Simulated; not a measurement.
# FeAs: a trial structure relaxed, part 2 of 2

Where does FeAs go from the start given, tungsten carbide type (P-6m2, No. 187)?

DFT PBE, scalar-relativistic, plane waves, PAW. The steps go on from the part before.

## (4) Relaxing cell and atoms

File input.yaml:

```yaml
crystal:
  lattice:
    - [3.3488675652, 0.0, 0.0]
    - [-1.6744337826, 2.9002043854, 0.0]
    - [0.0, 0.0, 2.9238760987]
  atoms:
    - { symbol: Fe, position: [0.0, 0.0, 0.0], spin: 1.48 }
    - { symbol: As, position: [0.6666666667, 0.3333333333, 0.5] }
basis:
  ecutwfc: 420
kpoints:
  mp_grid: { grid: [18, 18, 20] }
hamiltonian:
  xc: pbe
scf:
  occupations: { method: gaussian, width: 0.1 }
output:
  forces: true
  stress: true
  eigenvalues: true
  populations: true
magnetization:
  spin_polarized: true
relax:
  adjacent_minimum: "off"
  f_tol: 0.01
  max_steps: 80
  cell: { stress_tol: 0.05 }
```

Started as:

```sh
$ dft run input.yaml --threads 1 --pin off --max-ram 2560MiB --backend cpu --events-out ev --progress --plain --runs-dir out
```

What it wrote, shortened:

```text
Warning: RAYON_NUM_THREADS=1 ignored (pool sized by the plan → 1); use --threads N
[...]
Pseudopotentials: kind: paw
Pseudopotential: Fe, paw, valence charge 16, recommended cutoff 420 eV (normal), Fe.paw
Pseudopotential: As, paw, valence charge 15, recommended cutoff 420 eV (normal), As.paw
Functional definition: PBE
[...]
Crystal: 2 atoms, lattice volume = 28.398 Å³
Basis set: ecut = 420 eV, 573 PW (Γ), exchange–correlation on 48×48×40 points (8 copies of the dense FFT grid, shifted against one another)
Bands: 21, of which v1, the nominal top of the filled ones, is band 16 counted from 1 (15 counted from 0)
Symmetry: 12 space group operations
Space group: P-6m2 (ITA 187), of the structure as read, at distance tolerance 3.1e-5 Å
Magnetic group: BNS 187.209 (UNI 1439), of the structure as read, at distance tolerance 3.1e-5 Å
k-points: 407 of 6480 (time reversal used)
[...]
       -0.000000       0.002078      -0.000000
       -0.000000      -0.000000       0.001450
  P = ⅓ Tr σ = 0.0019 GPa (0.019 kbar)
--- Band table (eV; the first three rows and the last of 814) ---
[... band rows left out ...]
[...]
--- Relaxed structure (3 steps of the walk, 3 accepted, 1 SCFs on fresh bases) ---
  F+E_penalty+E_count = -9336.59837045 eV   max|allowed force component| = 5.840e-17 eV/Å   (the final SCF, on the basis selected at the relaxed cell)
  cell:  # Å, volume = 28.3126 Å³
    - [3.3416426041369665, -8.021318141545183e-19, 3.523373584714019e-34]
    - [-1.6708213020684832, 2.8939473855509994, 1.594777342166912e-34]
    - [3.076236253156506e-34, 3.3838598784721565e-34, 2.927716494354661]
  atoms:
    - { symbol: Fe, position: [-2.775557561562891e-17, 3.9057249242325046e-85, 0.0] }
    - { symbol: As, position: [0.6666666666666665, 0.33333333333333326, 0.49999999999999994] }
--- Löwdin populations: 2 sites ---
  site symbol       q [e]    m [muB]
     0     Fe     15.6345     1.3106
     1     As     15.1529    -0.0273
  spilling = 0.006856 (of n_electrons = 31.000000)
```

Wall time 4 min (1 thread of Arm Neoverse V2, shared host); peak memory 0.76 GiB.

Step by step:

| step | E - E(step 1) (eV/cell) | largest force component (eV/Å) | pressure (GPa) | volume (Å³) |
| --- | --- | --- | --- | --- |
| 1 | 0.0000 | 0.0000 | -0.37 | 28.40 |
| 2 | -0.0002 | 0.0000 | -0.11 | 28.34 |
| 3 | -0.0002 | 0.0000 | 0.00 | 28.31 |
| 4 | -0.0002 | 0.0000 | 0.00 | 28.31 |

Step 1 is the start. Step 4 repeats the geometry before it on a plane-wave basis chosen anew for that cell, so its energy need not be comparable with the rows above.

|  | before | after | change |
| --- | --- | --- | --- |
| a (Å) | 3.349 | 3.342 | -0.2 % |
| b (Å) | 3.349 | 3.342 | -0.2 % |
| c (Å) | 2.924 | 2.928 | +0.1 % |
| volume (Å³/atom) | 14.20 | 14.16 | -0.3 % |
| shortest distance (Å) | 2.424 | 2.422 | -0.1 % |
| space group (0.01 Å) | P-6m2 | P-6m2 | same |

Forces and stress were held to the start's 12 operations: a distortion of lower symmetry was not tested.

By site:

```
atom  moment in the atom's sphere (μB)  Löwdin electrons
 Fe1                              1.30             15.63
 As2                             -0.03             15.15
```

The Löwdin counts miss 0.21 of the 31 electrons, which the atomic orbitals do not span, so they are no charges.

## (5) Variant: scf.algorithm density_mixing

File input.yaml:

```yaml
crystal:
  lattice:
    - [3.3416426041, 0.0, 0.0]
    - [-1.6708213021, 2.8939473856, 0.0]
    - [0.0, 0.0, 2.9277164944]
  atoms:
    - { symbol: Fe, position: [0.0, 0.0, 0.0], spin: 1.48 }
    - { symbol: As, position: [0.6666666667, 0.3333333333, 0.5] }
basis:
  ecutwfc: 420
kpoints:
  mp_grid: { grid: [18, 18, 20] }
hamiltonian:
  xc: pbe
scf:
  occupations: { method: gaussian, width: 0.1 }
  algorithm: density_mixing
output:
  forces: true
  eigenvalues: true
  stress: true
magnetization:
  spin_polarized: true
```

Started as:

```sh
$ dft run input.yaml --threads 1 --pin off --max-ram 2560MiB --backend cpu --events-out ev --progress --plain --runs-dir out
```

What it wrote, shortened:

```text
Warning: RAYON_NUM_THREADS=1 ignored (pool sized by the plan → 1); use --threads N
[...]
[... 4 set-up lines as earlier in the session ...]
[...]
Crystal: 2 atoms, lattice volume = 28.313 Å³
Basis set: ecut = 420 eV, 573 PW (Γ), exchange–correlation on 48×48×40 points (8 copies of the dense FFT grid, shifted against one another)
Bands: 21, of which v1, the nominal top of the filled ones, is band 16 counted from 1 (15 counted from 0)
[... 2 set-up lines as earlier in the session ...]
Magnetic group: BNS 187.209 (UNI 1439), of the structure as read, at distance tolerance 3.0e-5 Å
k-points: 407 of 6480 (time reversal used)
[...]
SCF converged after 10 iterations
Magnetization: 1.2613 μB (16.1306 up, 14.8694 down)
Absolute magnetization: 1.4220 μB (∫|ρ↑−ρ↓|, with the PAW one-centre terms)
Spin contamination: 0.0307 ħ² per cell (⟨S²⟩ above its minimum at these occupations)
Per-site moments (μB) at R_I (Å): [(1.3031177278867516, 0.9989888798887852), (-0.033763939276862, 0.9989888798887852)]
Free energy (F): -9336.598370 eV
[...]
E sigma→0 (E₀):  -9336.594866 eV
Entropy (-TS):   -0.007009 eV (-3.505 meV/atom)
Fermi energy:    16.279176 eV
[...]
--- Forces (eV/Å), atoms counted from 1 ---
  atom   1  Fe    -0.00000000     0.00000000     0.00000000
  atom   2  As     0.00000000     0.00000000     0.00000000
[...]
--- Stress (GPa, compression-positive) ---
        0.001613       0.000000       0.000000
       -0.000000       0.001613       0.000000
        0.000000       0.000000       0.000902
  P = ⅓ Tr σ = 0.0014 GPa (0.014 kbar)
--- Band table (eV; the first three rows and the last of 814) ---
[... band rows left out ...]
[...]
```

Run time: 52 s. Hardware: 1 thread of Arm Neoverse V2, shared host; peak memory 0.71 GiB.

```
    run     ending  energy change  pressure (GPa)  gap (eV)  abs. moment (μB)  force (eV/Å)  cycles   time
 step 4  converged              0             0.0      0.00              1.42          0.00       -  4 min
variant  converged   0.0 meV/atom             0.0      0.00              1.42          0.00      10   52 s
```


## (6) Results

The summary covers parts 1 to 2. Changes of volume or cell count from the first structure of part 1.

Formation energies count from the elements, computed with the same settings in runs not shown here.

| quantity | value |
| --- | --- |
| cell | a = 3.342 Å, b = 3.342 Å, c = 2.928 Å, α = 90.00°, β = 90.00°, γ = 120.00° |
| space group | P-6m2 (No. 187) |
| volume | 14.16 Å³/atom |
| gap on the mesh | none (metal) |
| formation energy from the elements | +0.013 eV/atom |
| largest moment | 1.30 μB |

In words: The space group stayed P-6m2, and from the first guess the volume went from 13.56 to 14.16 Å³/atom. The formation energy of +0.01 eV/atom is positive, so the elements lie lower than this structure; another structure of the compound can lie lower.
